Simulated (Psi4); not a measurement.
# UHF/3-21G run of GeNH4O (SMILES [NH][GeH2][OH])

Aim: the vertical ionisation energy of GeNH4O at UHF/3-21G, from 2 runs. 

The results are computed with Psi4 1.11.

1 further run of the same task is left out (set aside as unsound or not needed).

## Step 1: The system as given

The species is GeNH4O (7 atoms), meant as a doublet with charge 0. As SMILES, `[NH][GeH2][OH]`. Geometry: relaxed at PBE0-D4/def2-TZVP. This is one conformer, not always the lowest.

Bond lengths: N1–Ge2 1.860 Å, Ge2–O3 1.772 Å, N1–H4 1.025 Å, Ge2–H5 1.544 Å, Ge2–H6 1.536 Å, O3–H7 0.961 Å. Angles: N1–Ge2–O3 106.5°, N1–Ge2–H5 107.6°, N1–Ge2–H6 113.8°, O3–Ge2–H5 110.8°, O3–Ge2–H6 105.4°, Ge2–N1–H4 110.2°, Ge2–O3–H7 111.8°, H5–Ge2–H6 112.6°.

## Step 2: The energy at UHF/3-21G

Contents of input.inp:

```
memory 1600 mb

molecule geom {
  0 2
  N     -1.180000    -0.629600    -0.704300
  Ge     0.091800     0.357900     0.227300
  O      1.488100    -0.708500     0.454200
  H     -2.073700    -0.127300    -0.724700
  H      0.468500     1.575300    -0.644200
  H     -0.348300     0.758200     1.642900
  H      1.614800    -1.294000    -0.296700
  units angstrom
  symmetry c1
  no_reorient
  no_com
}

set {
  reference     uhf
  puream        true
  e_convergence 1e-09
  d_convergence 1e-08
  scf_type      pk
  maxiter       100
}

e, wfn = energy('hf/3-21G', return_wfn=True)
oeprop(wfn, 'LOWDIN_CHARGES', 'DIPOLE', 'WIBERG_LOWDIN_INDICES')
```

Run with:

```sh
psi4 -n 1 input.inp input.out
```

input.out:

```text
[...]
  Running in c1 symmetry.
[...]
  Nuclear repulsion =  203.948557582351270
[...]
  Multiplicity = 2
[...]
  Nalpha       = 26
  Nbeta        = 25
[...]
    Number of basis functions: 48
[...]
   @UHF iter   1: -2195.83158013806769   -4.49040e+00   1.69012e-02 DIIS/ADIIS
[...]
   @UHF iter  17: -2196.23882465855559   -4.54747e-13   3.07404e-09 DIIS
[...]
   @S^2 Observed:                7.579265611E-01
[...]
    Orbital Energies [Eh]
    ---------------------
    Alpha Occupied:
       1A   -402.750029     2A    -51.973433     3A    -45.985539
       4A    -45.985441     5A    -45.985241     6A    -20.429995
       7A    -15.507967     8A     -7.190228     9A     -5.144377
      10A     -5.143889    11A     -5.143614    12A     -1.599735
      13A     -1.595282    14A     -1.593223    15A     -1.591264
      16A     -1.590747    17A     -1.299252    18A     -1.146219
      19A     -0.735608    20A     -0.625526    21A     -0.581794
      22A     -0.547638    23A     -0.494896    24A     -0.485059
      25A     -0.448171    26A     -0.438958
    Alpha Virtual:
[...]
  @UHF Final Energy: -2196.23882465855559
   => Energetics <=
    Nuclear Repulsion Energy =            203.9485575823512704
    One-Electron Energy =               -3469.0968662895002126
    Two-Electron Energy =                1068.9094840485927307
    Total Energy =                      -2196.2388246585560410
  UHF NO Occupations:
  HONO-2 :   24  A 1.9986386
  HONO-1 :   25  A 1.9980815
[...]
 Multipole Moments:
 ------------------------------------------------------------------------------------
     Multipole            Electronic (a.u.)      Nuclear  (a.u.)        Total (a.u.)
 ------------------------------------------------------------------------------------
 L = 1.  Multiply by 2.5417464519 to convert [e a0] to [Debye]
 Dipole X            :        -12.4580026           11.7988830           -0.6591196
 Dipole Y            :         -3.6686842            4.3270949            0.6584107
 Dipole Z            :        -11.5871089           11.2521852           -0.3349236
 Magnitude           :                                                    0.9900086
[...]
```

Run time: 1.2 s. Hardware: 1 thread of AMD EPYC 9R45 (Zen 5), shared host; peak memory 0.2 GiB.

## Step 3: The singlet cation: energy and gradient at HF/3-21G

Contents of geh4no.inp:

```
memory 1.6 GB

molecule mol {
  1 1
  N     -1.180000    -0.629600    -0.704300
  Ge     0.091800     0.357900     0.227300
  O      1.488100    -0.708500     0.454200
  H     -2.073700    -0.127300    -0.724700
  H      0.468500     1.575300    -0.644200
  H     -0.348300     0.758200     1.642900
  H      1.614800    -1.294000    -0.296700
  symmetry c1
  no_reorient
  no_com
}

set basis 3-21G
set puream true
set e_convergence 1e-09
set d_convergence 1e-08
set scf_type pk

energy_value, wavefunction = gradient('scf', return_wfn=True)
```

Run with:

```sh
psi4 -n 1 geh4no.inp geh4no.out
```

geh4no.out:

```text
[...]
  Running in c1 symmetry.
[...]
  Nuclear repulsion =  203.948557582351270
[...]
  Multiplicity = 1
[...]
  Nalpha       = 25
  Nbeta        = 25
[...]
    Number of basis functions: 48
[...]
   @RHF iter   1: -2195.38675545024898   -4.04558e+00   1.86073e-02 DIIS/ADIIS
[...]
   @RHF iter  17: -2195.83576230502831   -2.72848e-12   3.15895e-09 DIIS
[...]
    Orbital Energies [Eh]
    ---------------------
    Doubly Occupied:
       1A   -402.994544     2A    -52.218952     3A    -46.231256
       4A    -46.230568     5A    -46.230299     6A    -20.636483
       7A    -15.949700     8A     -7.437437     9A     -5.393536
      10A     -5.389708    11A     -5.388958    12A     -1.848215
      13A     -1.842875    14A     -1.839175    15A     -1.836543
      16A     -1.835461    17A     -1.504473    18A     -1.459523
      19A     -1.016884    20A     -0.910908    21A     -0.840478
      22A     -0.776668    23A     -0.731106    24A     -0.689587
      25A     -0.653627
[...]
  @RHF Final Energy: -2195.83576230502831
   => Energetics <=
    Nuclear Repulsion Energy =            203.9485575823512704
    One-Electron Energy =               -3455.7947047284624205
    Two-Electron Energy =                1056.0103848410826686
    Total Energy =                      -2195.8357623050283109
[...]
 Multipole Moments:
 ------------------------------------------------------------------------------------
     Multipole            Electronic (a.u.)      Nuclear  (a.u.)        Total (a.u.)
 ------------------------------------------------------------------------------------
 L = 1.  Multiply by 2.5417464519 to convert [e a0] to [Debye]
 Dipole X            :        -13.9039348           11.7988830           -2.1050518
 Dipole Y            :         -3.9130837            4.3270949            0.4140111
 Dipole Z            :        -12.2367006           11.2521852           -0.9845154
 Magnitude           :                                                    2.3604912
[...]
  -Total Gradient:
     Atom            X                  Y                   Z
    ------   -----------------  -----------------  -----------------
       1        0.032012141887     0.006101453141     0.015686660696
       2       -0.104273815906    -0.022763186910    -0.058395528645
       3        0.045147378553    -0.018335198087     0.013304789902
       4        0.018419162684     0.009270970505     0.010448893613
       5        0.015695724627     0.007366301481     0.007118908395
       6        0.012483680840     0.004942165928     0.009994000673
       7       -0.019484272664     0.013417494027     0.001842275385
[...]
```

Wall time 1.5 s (1 thread of AMD EPYC 9R45 (Zen 5), shared host); peak memory 0.2 GiB.

## Step 4: Outcome

At UHF/3-21G:

| quantity | value |
| --- | --- |
| doublet GeNH4O: total energy | -2196.23882 Eh |
| doublet GeNH4O: dipole moment | 2.52 D |
| doublet GeNH4O: HOMO energy (highest over α and β) | -10.88 eV |
| doublet GeNH4O: LUMO energy (lowest over α and β) | 2.86 eV |
| doublet GeNH4O: ⟨S²⟩ | 0.758 |
| singlet cation: total energy | -2195.83576 Eh |
| singlet cation: HOMO energy | -17.79 eV |
| singlet cation: LUMO energy | -8.76 eV |
| singlet cation: HOMO–LUMO gap | 9.03 eV |
| singlet cation: largest force on an atom | 6.256 eV/Å |
| vertical ionisation energy (to the singlet cation) | 10.968 eV |

In words: The vertical ionisation energy comes to 10.97 eV (253 kcal/mol). Only the singlet of the ionised species was computed; a triplet could lie lower.
